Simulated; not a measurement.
# SbTe2O3: from a guess to a relaxed structure, part 3 of 3

The task: take a trial cell of SbTe2O3 to zero force and stress.

DFT PBE, scalar-relativistic, plane waves, PAW. Earlier steps stand in the parts before.

### Step 4. Final relaxation

The end of the coarse run is made exact in the group found at a tolerance of 0.06 Å and reduced to its primitive cell.

input.yaml reads:

```yaml
crystal:
  lattice:
    - [-2.3954692366, 2.3954692366, 4.5461705962]
    - [2.3954692366, -2.3954692366, 4.5461705962]
    - [2.3954692366, 2.3954692366, -4.5461705962]
  atoms:
    - { symbol: Sb, position: [0.0, 0.0, 0.0] }
    - { symbol: Te, position: [0.75, 0.25, 0.5] }
    - { symbol: Te, position: [0.25, 0.75, 0.5] }
    - { symbol: O, position: [0.5, 0.0, 0.5] }
    - { symbol: O, position: [0.0, 0.5, 0.5] }
    - { symbol: O, position: [0.5, 0.5, 0.0] }
basis:
  ecutwfc: 420
kpoints:
  mp_grid: { grid: [12, 12, 12] }
hamiltonian:
  xc: pbe
scf:
  occupations: { method: gaussian, width: 0.1 }
output:
  forces: true
  stress: true
  eigenvalues: true
  write_density: true
  write_potential: true
  elf: true
  volumetric_format: npy
relax:
  adjacent_minimum: "off"
  f_tol: 0.01
  max_steps: 80
  cell: { stress_tol: 0.05 }
```

Launch:

```
$ dft run input.yaml --threads 1 --pin off --max-ram 2560MiB --backend cpu --events-out ev --progress --plain --runs-dir out
```

Log:

```text
Warning: RAYON_NUM_THREADS=1 ignored (pool sized by the plan → 1); use --threads N
Engine: dft, x86_64-unknown-linux-gnu
Pseudopotentials: kind: paw
Pseudopotential: Sb, paw, valence charge 15, recommended cutoff 420 eV (normal), Sb.paw
Pseudopotential: Te, paw, valence charge 16, recommended cutoff 420 eV (normal), Te.paw
Pseudopotential: O, paw, valence charge 6, recommended cutoff 420 eV (normal), O.paw
Functional definition: PBE
  parameter kappa = 0.804
  parameter beta = 0.06672455060314922
  exchange = pbe_x(kappa = kappa, mu = beta*pi^2/3)
  correlation = pbe_c(beta = beta)
Crystal: 6 atoms, lattice volume = 104.349 Å³
Basis set: ecut = 420 eV, 2059 PW (Γ), exchange–correlation on 80×80×80 points (8 copies of the dense FFT grid, shifted against one another)
Bands: 39, of which v1, the nominal top of the filled ones, is band 33 counted from 1 (32 counted from 0)
Symmetry: 16 space group operations
Space group: I4/mmm (ITA 139), of the structure as read, at distance tolerance 4.7e-5 Å
k-points: 163 of 1728
Non-local potential: Sb, projectors of the file, l = 0: 2, l = 1: 2, l = 2: 2, l = 3: 2
Non-local potential: Te, projectors of the file, l = 0: 2, l = 1: 2, l = 2: 2, l = 3: 2
Non-local potential: O, projectors of the file, l = 0: 2, l = 1: 2, l = 2: 1
PAW form: soft (Blöchl's): semilocal exchange-correlation on the pseudo side does not see the compensation charge
PAW one-centre angular grid: Sb, 590 points (default); XC on 64 Gauss nodes
PAW one-centre angular grid: Te, 590 points (default); XC on 64 Gauss nodes
PAW one-centre angular grid: O, 110 points (default); XC on 64 Gauss nodes
Initial density: superposition of atomic densities (neutral atoms: chi_scale 0, normalization atom), corrected by the library's trained network
Initial wavefunctions: pseudopotential atomic-orbital guess
Functional: x = pbe(κ = 0.804, μ = 0.2195149727645171), c = pbe(β = 0.06672455060314922)
SCF iter   1: F=—  HF=-22137.538401 eV  |F-HF|=—  |Δ(HF+E_count)|=         —  Δρ=8.47e-3  dr2=5.82e-2  ethr=1.77e-3  ⟨swp⟩=7.0  Hψ=26429  notcnv=0
preconditioner: auto → Kerker (q_TF=auto, 2.521 Å⁻¹)  [metal: Δε(μ)=0.001 eV  Ē_g=9.265 eV  σ=0.100 eV  W_gap=0.01  n_scr=30 (ndim 8)  ℏωp=21.5 eV  f_vac=0.000  D(μ)=4.63/eV (n_scr^D=36)]
SCF iter   2: F=—  HF=-22137.531443 eV  |F-HF|=—  |Δ(HF+E_count)|=   6.96e-3  Δρ=4.63e-3  dr2=2.28e-2  ethr=8.95e-5  ⟨swp⟩=1.0  Hψ=7670  notcnv=0
SCF iter   3: F=—  HF=-22137.527357 eV  |F-HF|=—  |Δ(HF+E_count)|=   4.09e-3  Δρ=8.74e-4  dr2=1.45e-3  ethr=3.52e-5  ⟨swp⟩=2.0  Hψ=8454  notcnv=0
SCF iter   4: F=—  HF=-22137.526918 eV  |F-HF|=—  |Δ(HF+E_count)|=   4.39e-4  Δρ=4.98e-4  dr2=4.38e-4  ethr=2.23e-6  ⟨swp⟩=2.3  Hψ=11490  notcnv=0
SCF iter   5: F=—  HF=-22137.526810 eV  |F-HF|=—  |Δ(HF+E_count)|=   1.08e-4  Δρ=1.71e-4  dr2=2.88e-5  ethr=6.74e-7  ⟨swp⟩=2.4  Hψ=10132  notcnv=0
SCF iter   6: F=—  HF=-22137.526806 eV  |F-HF|=—  |Δ(HF+E_count)|=   4.14e-6  Δρ=4.30e-5  dr2=1.92e-6  ethr=4.43e-8  ⟨swp⟩=2.0  Hψ=11427  notcnv=0
SCF iter   7: F=—  HF=-22137.526807 eV  |F-HF|=—  |Δ(HF+E_count)|=   1.12e-6  Δρ=1.23e-5  dr2=1.69e-7  ethr=2.95e-9  ⟨swp⟩=2.0  Hψ=10292  notcnv=0
SCF iter   8: F=-22137.526807 eV  HF=-22137.526807 eV  |F-HF|=1.86e-8  |Δ(HF+E_count)|=   1.10e-7  Δρ=5.58e-6  dr2=2.94e-8  ethr=1.54e-10  ⟨swp⟩=12.6  Hψ=43735  notcnv=0
SCF 1 converged in 8 iterations: F = -22137.526807 eV  dr2 = 2.94e-8
relax step   1: F+E_penalty+E_count = -22137.52680702 eV  Δ(F+E_penalty+E_count) = +0.000e0 eV  max|allowed force component| = 1.590e-18 eV/Å  Δτ_max = 0.0000 Å  P = +0.019 GPa  Ω = 104.349 Å³  (8 SCF iters, dr2 threshold 1.00e-7 eV, accepted)
Crystal: 6 atoms, lattice volume = 104.089 Å³
Basis set: ecut = 420 eV, 2055 PW (Γ), exchange–correlation on 80×80×80 points (8 copies of the dense FFT grid, shifted against one another)
Initial density: handed on by an earlier stage of this run
Initial wavefunctions: those handed on with the density
iter 1 solved again at ethr=8.96e-6 eV; its pass at ethr=3.10e-3 eV (dr2=5.82e-3 eV) is discarded
SCF iter   1: F=—  HF=-22137.529774 eV  |F-HF|=—  |Δ(HF+E_count)|=         —  Δρ=1.82e-3  dr2=5.50e-3  ethr=8.96e-6  ⟨swp⟩=2.3  Hψ=29175  notcnv=0
preconditioner: auto → Kerker (q_TF=auto, 2.522 Å⁻¹)  [metal: Δε(μ)=0.011 eV  Ē_g=9.258 eV  σ=0.100 eV  W_gap=0.06  n_scr=30 (ndim 8)  ℏωp=21.5 eV  f_vac=0.000  D(μ)=4.40/eV (n_scr^D=36)]
SCF iter   2: F=—  HF=-22137.529447 eV  |F-HF|=—  |Δ(HF+E_count)|=   3.26e-4  Δρ=7.62e-4  dr2=1.26e-3  ethr=8.47e-6  ⟨swp⟩=1.0  Hψ=6357  notcnv=0
SCF iter   3: F=—  HF=-22137.529347 eV  |F-HF|=—  |Δ(HF+E_count)|=   1.01e-4  Δρ=1.53e-4  dr2=3.13e-5  ethr=1.94e-6  ⟨swp⟩=1.0  Hψ=6357  notcnv=0
SCF iter   4: F=—  HF=-22137.529343 eV  |F-HF|=—  |Δ(HF+E_count)|=   4.15e-6  Δρ=2.65e-5  dr2=8.77e-7  ethr=4.81e-8  ⟨swp⟩=2.0  Hψ=8827  notcnv=0
iter 5 did not close the SCF: its close was put off for the readings that it lacked (scf_convergence_deferred on its scf_iter line)
SCF iter   5: F=-22137.529343 eV  HF=-22137.529343 eV  |F-HF|=7.12e-9  |Δ(HF+E_count)|=   3.73e-8  Δρ=7.59e-6  dr2=6.12e-8  ethr=1.35e-9  ⟨swp⟩=2.0  Hψ=9443  notcnv=0
SCF iter   6: F=-22137.529343 eV  HF=-22137.529343 eV  |F-HF|=4.05e-9  |Δ(HF+E_count)|=   1.03e-8  Δρ=2.53e-6  dr2=7.92e-9  ethr=9.42e-11  ⟨swp⟩=7.0  Hψ=42808  notcnv=0
SCF 2 converged in 6 iterations: F = -22137.529343 eV  dr2 = 7.92e-9
relax step   2: F+E_penalty+E_count = -22137.52934265 eV  Δ(F+E_penalty+E_count) = -2.536e-3 eV  max|allowed force component| = 1.807e-18 eV/Å  Δτ_max = 0.0000 Å  P = +0.192 GPa  Ω = 104.089 Å³  energy of the carried Pulay correction = +5.755e-4 eV  (6 SCF iters, dr2 threshold 6.00e-7 eV, accepted)
Crystal: 6 atoms, lattice volume = 104.840 Å³
Basis set: ecut = 420 eV, 2071 PW (Γ), exchange–correlation on 80×80×80 points (8 copies of the dense FFT grid, shifted against one another)
iter 1 solved again at ethr=1.06e-5 eV; its pass at ethr=3.10e-3 eV (dr2=6.86e-3 eV) is discarded
SCF iter   1: F=—  HF=-22137.527661 eV  |F-HF|=—  |Δ(HF+E_count)|=         —  Δρ=2.23e-3  dr2=6.01e-3  ethr=1.06e-5  ⟨swp⟩=2.0  Hψ=29272  notcnv=0
preconditioner: auto → Kerker (q_TF=auto, 2.519 Å⁻¹)  [metal: Δε(μ)=0.000 eV  Ē_g=9.201 eV  σ=0.100 eV  W_gap=0.00  n_scr=30 (ndim 8)  ℏωp=21.5 eV  f_vac=0.000  D(μ)=4.33/eV (n_scr^D=34)]
SCF iter   2: F=—  HF=-22137.527224 eV  |F-HF|=—  |Δ(HF+E_count)|=   4.37e-4  Δρ=9.82e-4  dr2=1.40e-3  ethr=9.25e-6  ⟨swp⟩=1.0  Hψ=6357  notcnv=0
SCF iter   3: F=—  HF=-22137.527100 eV  |F-HF|=—  |Δ(HF+E_count)|=   1.24e-4  Δρ=1.77e-4  dr2=3.66e-5  ethr=2.16e-6  ⟨swp⟩=1.0  Hψ=6357  notcnv=0
SCF iter   4: F=—  HF=-22137.527096 eV  |F-HF|=—  |Δ(HF+E_count)|=   4.21e-6  Δρ=3.45e-5  dr2=1.72e-6  ethr=5.64e-8  ⟨swp⟩=2.2  Hψ=8232  notcnv=0
iter 5 did not close the SCF: its close was put off for the readings that it lacked (scf_convergence_deferred on its scf_iter line)
SCF iter   5: F=-22137.527095 eV  HF=-22137.527096 eV  |F-HF|=1.21e-7  |Δ(HF+E_count)|=   1.75e-7  Δρ=1.20e-5  dr2=3.05e-7  ethr=2.65e-9  ⟨swp⟩=2.0  Hψ=11427  notcnv=0
SCF iter   6: F=-22137.527095 eV  HF=-22137.527095 eV  |F-HF|=1.11e-9  |Δ(HF+E_count)|=   2.28e-8  Δρ=4.14e-6  dr2=3.45e-8  ethr=4.70e-10  ⟨swp⟩=7.8  Hψ=46150  notcnv=0
SCF 3 converged in 6 iterations: F = -22137.527095 eV  dr2 = 3.45e-8
relax step   3: F+E_penalty+E_count = -22137.52709548 eV  Δ(F+E_penalty+E_count) = +2.247e-3 eV  max|allowed force component| = 3.614e-19 eV/Å  Δτ_max = 0.0000 Å  P = -0.558 GPa  Ω = 104.840 Å³  energy of the carried Pulay correction = -1.190e-3 eV  (6 SCF iters, dr2 threshold 6.00e-7 eV, rejected (line search))
[... 13 lines left out ...]
relax step   4: F+E_penalty+E_count = -22137.52968519 eV  Δ(F+E_penalty+E_count) = -3.425e-4 eV  max|allowed force component| = 2.024e-18 eV/Å  Δτ_max = 0.0000 Å  P = +0.012 GPa  Ω = 104.235 Å³  energy of the carried Pulay correction = +2.187e-4 eV  (9 SCF iters, accepted)
[... 11 lines left out ...]
relax step   5: F+E_penalty+E_count = -22137.52956099 eV  Δ(F+E_penalty+E_count) = +1.242e-4 eV  max|allowed force component| = 1.229e-18 eV/Å  Δτ_max = 0.0000 Å  P = +0.014 GPa  Ω = 104.235 Å³  stress off target by 8.68e-2 GPa  SCF on the basis re-selected at this cell (its energy is not comparable with the rows above)  (6 SCF iters)
[... 12 lines left out ...]
relax step   6: F+E_penalty+E_count = -22137.52957342 eV  Δ(F+E_penalty+E_count) = -1.243e-5 eV  max|allowed force component| = 1.301e-18 eV/Å  Δτ_max = 0.0000 Å  P = +0.000 GPa  Ω = 104.239 Å³  energy of the carried Pulay correction = -1.561e-5 eV  (6 SCF iters, dr2 threshold 1.88e-8 eV, accepted)
iter 1 solved again at ethr=2.91e-7 eV; its pass at ethr=3.10e-3 eV (dr2=1.89e-4 eV) is discarded
SCF iter   1: F=—  HF=-22137.529561 eV  |F-HF|=—  |Δ(HF+E_count)|=         —  Δρ=6.73e-5  dr2=1.01e-7  ethr=2.91e-7  ⟨swp⟩=3.0  Hψ=43401  notcnv=0
eigensolver tolerance schedule: the retry pair's looser diagonalisation over-reported the residual by 1874.10 of it (diagonalisation noise at 0.21 of the residual, at the tolerance the schedule requests for it); recorded, not acted on — ethr = c·dr2/N_el stays at c = 1.0e-1
preconditioner: auto → Kerker (q_TF=auto, 2.522 Å⁻¹)  [metal: Δε(μ)=0.001 eV  Ē_g=9.244 eV  σ=0.100 eV  W_gap=0.01  n_scr=30 (ndim 8)  ℏωp=21.5 eV  f_vac=0.000  D(μ)=4.47/eV (n_scr^D=36)]
SCF iter   2: F=—  HF=-22137.529594 eV  |F-HF|=—  |Δ(HF+E_count)|=   3.31e-5  Δρ=3.41e-5  dr2=2.61e-8  ethr=1.55e-10  ⟨swp⟩=2.6  Hψ=12088  notcnv=0
SCF iter   3: F=—  HF=-22137.529604 eV  |F-HF|=—  |Δ(HF+E_count)|=   1.04e-5  Δρ=1.19e-6  dr2=1.38e-10  ethr=4.01e-11  ⟨swp⟩=2.0  Hψ=7902  notcnv=0
iter 4 did not close the SCF: its close was put off for the readings that it lacked (scf_convergence_deferred on its scf_iter line)
SCF iter   4: F=-22137.529604 eV  HF=-22137.529604 eV  |F-HF|=1.09e-11  |Δ(HF+E_count)|=   1.06e-8  Δρ=1.46e-7  dr2=2.40e-11  ethr=1.00e-12  ⟨swp⟩=2.0  Hψ=10244  notcnv=0
iter 5 did not close the SCF: its close was put off for the readings that it lacked (scf_convergence_deferred on its scf_iter line)
SCF iter   5: F=-22137.529604 eV  HF=-22137.529604 eV  |F-HF|=7.28e-12  |Δ(HF+E_count)|=  7.28e-12  Δρ=4.43e-8  dr2=4.99e-12  ethr=1.00e-12  ⟨swp⟩=1.0  Hψ=6357  notcnv=0
iter 6 did not close the SCF: its close was put off for the readings that it lacked (scf_convergence_deferred on its scf_iter line)
SCF iter   6: F=-22137.529604 eV  HF=-22137.529604 eV  |F-HF|=7.28e-12  |Δ(HF+E_count)|=    0.00e0  Δρ=1.62e-8  dr2=5.32e-13  ethr=1.00e-12  ⟨swp⟩=1.0  Hψ=6357  notcnv=0
iter 7 did not close the SCF: its close was put off for the readings that it lacked (scf_convergence_deferred on its scf_iter line)
SCF iter   7: F=-22137.529604 eV  HF=-22137.529604 eV  |F-HF|=3.64e-12  |Δ(HF+E_count)|=  3.64e-12  Δρ=3.65e-9  dr2=2.87e-14  ethr=1.00e-12  ⟨swp⟩=1.0  Hψ=6357  notcnv=0
SCF iter   8: F=-22137.529604 eV  HF=-22137.529604 eV  |F-HF|=3.64e-12  |Δ(HF+E_count)|=  3.64e-12  Δρ=1.28e-9  dr2=2.06e-15  ethr=1.00e-12  ⟨swp⟩=3.1  Hψ=19598  notcnv=0
SCF 7 converged in 8 iterations: F = -22137.529604 eV  dr2 = 2.06e-15
relax step   7: F+E_penalty+E_count = -22137.52960409 eV  Δ(F+E_penalty+E_count) = -3.067e-5 eV  max|allowed force component| = 2.168e-18 eV/Å  Δτ_max = 0.0000 Å  P = +0.001 GPa  Ω = 104.239 Å³  stress off target by 7.33e-3 GPa  SCF on the basis re-selected at this cell (its energy is not comparable with the rows above)  (8 SCF iters)
basis re-selected at this cell: Δ(F+E_penalty+E_count) = -3.067e-5 eV, ΔP = +0.001 GPa vs the last step (what re-selecting the basis moved, of the pressure what is left beyond the Pulay correction that the steps carried, after the strain that the cell walked since its last selection, with what the two solves' SCF thresholds leave and, on support functions, any second-order correction that the steps lacked; it is no measure of the basis error at this ecutwfc). This SCF's stress stands 7.33e-3 GPa from its target on what of the cell is left free (relax.cell.stress_tol is 5.00e-2 GPa) and its largest allowed force component is 2.17e-18 eV/Å (relax.f_tol is 1.00e-2 eV/Å): within both
SCF converged after 8 iterations
Free energy (F): -22137.529604 eV
Harris-Foulkes:  -22137.529604 eV  (|F-HF|=3.64e-12)
Internal energy: -22137.507276 eV  (E = F + TS)
E sigma→0 (E₀):  -22137.518440 eV
Entropy (-TS):   -0.022329 eV (-3.721 meV/atom)
Fermi energy:    10.661889 eV
--- Per-component energies (eV) ---
  E_band       = -615.873698
  E_kinetic    = 1080.410524
  E_local      = -4333.995271  (includes V_loc(G=0)·N_el)
  E_nonlocal   = -116.028408
  E_hartree    = 2343.613311
  E_xc         = -605.271072
  E_vxc        = -582.601704  (∫ρ·V_xc dr)
  E_paw        = -14367.008948  (= ΣΔE_a)
  E_vpaw       = -1350.891879  (= ΣTr[D̂ρ^β])
  E_aug_tail   = 0.006419  (compensation charges beyond the density's cutoff)
  E_ewald      = -6139.233829
  E_smearing   = -0.022329  (= −TS)
  E_closure    = 0.000000  (closes the sum)
  Σ components = -22137.529604   (vs F -22137.529604, Δ=0.00e0)
--- Forces (eV/Å), atoms counted from 1 ---
  atom   1  Sb     0.00000000     0.00000000    -0.00000000
  atom   2  Te     0.00000000     0.00000000     0.00000000
  atom   3  Te     0.00000000    -0.00000000     0.00000000
  atom   4  O      0.00000000     0.00000000     0.00000000
  atom   5  O      0.00000000     0.00000000     0.00000000
  atom   6  O      0.00000000     0.00000000     0.00000000
  max |Σ_I F_I| component: 8.67e-19 eV/Å
--- Stress (GPa, compression-positive) ---
       -0.002592       0.000000       0.000000
        0.000000      -0.002592       0.000000
        0.000000      -0.000000       0.007333
  P = ⅓ Tr σ = 0.0007 GPa (0.007 kbar)
--- Band table (eV; the first three rows and the last of 163) ---
  k-point 0: bands = ["-27.4231", "-27.4042", "-27.3659", "-27.3659", "-27.3582", "-27.3582", "-27.2022", "-27.1882", "-27.1722", "-27.1544", "-19.3871", "-19.3659", "-19.2934", "-19.2934", "-19.2493", "-8.8994", "-7.9636", "-5.0550", "-1.3332", "-0.3895", "2.8562", "2.9527", "4.1651", "4.1651", "6.3520", "6.3520", "6.6877", "6.6877", "8.3223", "9.0050", "9.8705", "11.0564", "11.0564", "11.6473", "11.8046", "11.8046", "14.7398", "15.1298", "15.1298"]
  k-point 1: bands = ["-27.4225", "-27.4047", "-27.3659", "-27.3653", "-27.3587", "-27.3581", "-27.2007", "-27.1877", "-27.1727", "-27.1560", "-19.3862", "-19.3659", "-19.2935", "-19.2935", "-19.2490", "-8.8692", "-7.9851", "-5.0788", "-1.2830", "-0.4829", "2.4681", "2.9014", "4.2833", "4.7132", "6.3951", "6.4042", "6.4351", "6.9057", "8.3626", "9.2660", "9.8996", "10.9589", "10.9682", "11.2390", "11.5016", "11.9003", "14.7873", "14.9351", "15.0707"]
  k-point 2: bands = ["-27.4211", "-27.4062", "-27.3660", "-27.3638", "-27.3602", "-27.3580", "-27.1963", "-27.1861", "-27.1741", "-27.1604", "-19.3838", "-19.3661", "-19.2937", "-19.2936", "-19.2483", "-8.7839", "-8.0430", "-5.1451", "-1.1386", "-0.7165", "1.7284", "3.0298", "4.6240", "5.5967", "5.9300", "6.5562", "6.5655", "7.4039", "8.5859", "9.5207", "10.1103", "10.2373", "10.6865", "10.6966", "11.2282", "12.0700", "14.4668", "14.8437", "14.8978"]
  k-point 162: bands = ["-27.4203", "-27.4069", "-27.3656", "-27.3656", "-27.3584", "-27.3584", "-27.2022", "-27.1883", "-27.1722", "-27.1544", "-19.3870", "-19.3658", "-19.2931", "-19.2931", "-19.2493", "-8.7269", "-8.0403", "-5.0607", "-2.7424", "1.2899", "2.2651", "3.5785", "3.5785", "4.0527", "6.4625", "6.4625", "7.4015", "8.1635", "8.1635", "9.5496", "10.3304", "10.7910", "11.0600", "11.0600", "11.1253", "11.1253", "14.6816", "15.6072", "15.8063"]
--- Relaxed structure (5 steps of the walk, 4 accepted, 2 SCFs on fresh bases) ---
  F+E_penalty+E_count = -22137.52960409 eV   max|allowed force component| = 2.168e-18 eV/Å   (the final SCF, on the basis selected at the relaxed cell)
  cell:  # Å, volume = 104.2392 Å³
    - [-2.3851247042485846, 2.3851247042485846, 4.580877791855408]
    - [2.3851247042485846, -2.3851247042485846, 4.580877791855408]
    - [2.3851247042485846, 2.3851247042485846, -4.580877791855408]
  atoms:
    - { symbol: Sb, position: [-2.3159008005101293e-35, -5.330858029392346e-35, -3.056831634838914e-35] }
    - { symbol: Te, position: [0.75, 0.25000000000000006, 0.5] }
    - { symbol: Te, position: [0.25000000000000006, 0.75, 0.5] }
    - { symbol: O, position: [0.5, 4.88202708157949e-35, 0.5] }
    - { symbol: O, position: [-1.0280139992630743e-36, 0.5, 0.5] }
    - { symbol: O, position: [0.5, 0.5, -2.608483788937986e-35] }
```

It took 9.8 min on 1 thread of Intel Xeon at 2.50GHz (Skylake/Cascade Lake), shared host; peak memory 0.78 GiB.

Step by step:

| step | energy from step 1 (eV/cell) | largest force component (eV/Å) | pressure (GPa) | volume (Å³) |
| --- | --- | --- | --- | --- |
| 1 | 0.0000 | 0.0000 | 0.02 | 104.35 |
| 2 | -0.0025 | 0.0000 | 0.19 | 104.09 |
| 3 | -0.0003 | 0.0000 | -0.56 | 104.84 |
| 4 | -0.0029 | 0.0000 | 0.01 | 104.24 |
| 5 | -0.0028 | 0.0000 | 0.01 | 104.24 |
| 6 | -0.0028 | 0.0000 | 0.00 | 104.24 |
| 7 | -0.0028 | 0.0000 | 0.00 | 104.24 |

Step 1 is the start. Steps 5, 7 each repeat the geometry before them on a plane-wave basis chosen anew, so the energy can jump there without any move. Step 3 was tried and not accepted.

Lengths and angles in the start's conventional setting:

|  | before | after | change |
| --- | --- | --- | --- |
| a (Å) | 4.791 | 4.770 | -0.4 % |
| b (Å) | 4.791 | 4.770 | -0.4 % |
| c (Å) | 9.092 | 9.162 | +0.8 % |
| volume (Å³/atom) | 17.39 | 17.37 | -0.1 % |
| shortest distance (Å) | 2.273 | 2.290 | +0.8 % |
| space group (0.01 Å) | I4/mmm | I4/mmm | same |

The run keeps the 16 symmetry operations of the start, so it could not have lowered the symmetry.

The maps below are laid out on this run's own conventional cell (a, b, c = 4.770, 4.770, 9.162 Å).

Density in a lattice plane of the grid's cell (edges 4.77 and 9.16 Å, at 0.000 of the third edge), which holds Sb and Te and O.

Ten even steps from '0' (0.04 e/Å³) to '9' (23.05 e/Å³):
```
310000100001
000000000000
000000000000
000001310000
000003730000
000001310000
000000000000
000000000000
100000100000
310001310001
100000100000
000000000000
000000000000
000001310000
000003730000
000001310000
000000000000
000000000000
310000100001
930001310003
```
Columns run along the first of these edges and rows up along the second, over one cell in 12 and 20 even steps from the bottom left corner. Atoms in the plane (fractional): Sb at (0.00, 0.00), Te at (0.50, 0.75), Te at (0.50, 0.25), O at (0.50, 0.50), O at (0.50, 0.00), O at (0.00, 0.50).

ELF in the same plane.

Ten even steps from ' ' (0.00) to '@' (0.84):
```
  ..==::**@@%%@@**::==..
==++==::::==++==::::==++
**++----==========----++
::::--##++::..::++##--::
    ==##++  ::  ++##==  
    ::**++::..::++**::  
....  ::==========::  ..
@@##::  ::==++==::  ::##
@@@@**  **@@%%@@**  **@@
--%%##..%%@@--@@%%..##%%
@@@@**  **@@%%@@**  **@@
@@##::  ::==++==::  ::##
....  ::==========::  ..
    ::**++::..::++**::  
    ==##++  ::  ++##==  
::::--##++::..::++##--::
**++----==========----++
==++==::::==++==::::==++
  ..==::**@@%%@@**::==..
    --::%%%%--%%%%::--  
```
Columns run along the first of these edges and rows up along the second, over one cell in 12 and 20 even steps from the bottom left corner. Atoms in the plane (fractional): Sb at (0.00, 0.00), Te at (0.50, 0.75), Te at (0.50, 0.25), O at (0.50, 0.50), O at (0.50, 0.00), O at (0.00, 0.50).

Both are smooth fields of the valence electrons: close to the nuclei they are not physical.

Maxima of ELF outside the ion cores: 0.88 beside O, off the lines to its neighbours, 0.6 Å from O; 0.84 in the shell around O, 0.6 Å from O; 0.64 beside Te, off the lines to its neighbours, 1.3 Å from Te.

### Step 5. Results

The summary covers parts 1 to 3. Changes of volume or cell count from the first structure of part 1.

| quantity | value |
| --- | --- |
| symmetry at the end (tolerance 0.05 Å) | space group I4/mmm (No. 139) |
| conventional cell | a = 4.770 Å, b = 4.770 Å, c = 9.162 Å, α = 90.00°, β = 90.00°, γ = 90.00° |
| volume | 17.37 Å³/atom |
| energy over the elements (uncorrected; H, N, O, F and Cl as molecules) | +0.30 eV/atom |
| gap on the mesh | none (metal) |

What this shows: The space group I4/mmm (No. 139) is kept, and the volume per atom grows by 28.9 % from the first guess. With a positive formation energy it can't be a ground state. No finished test with a distortion of lower symmetry is shown, so the end may be a saddle point. The runs treat Sb, Te without spin-orbit coupling. Spin polarisation is off in the runs that give these values; a magnetic solution could lie lower.
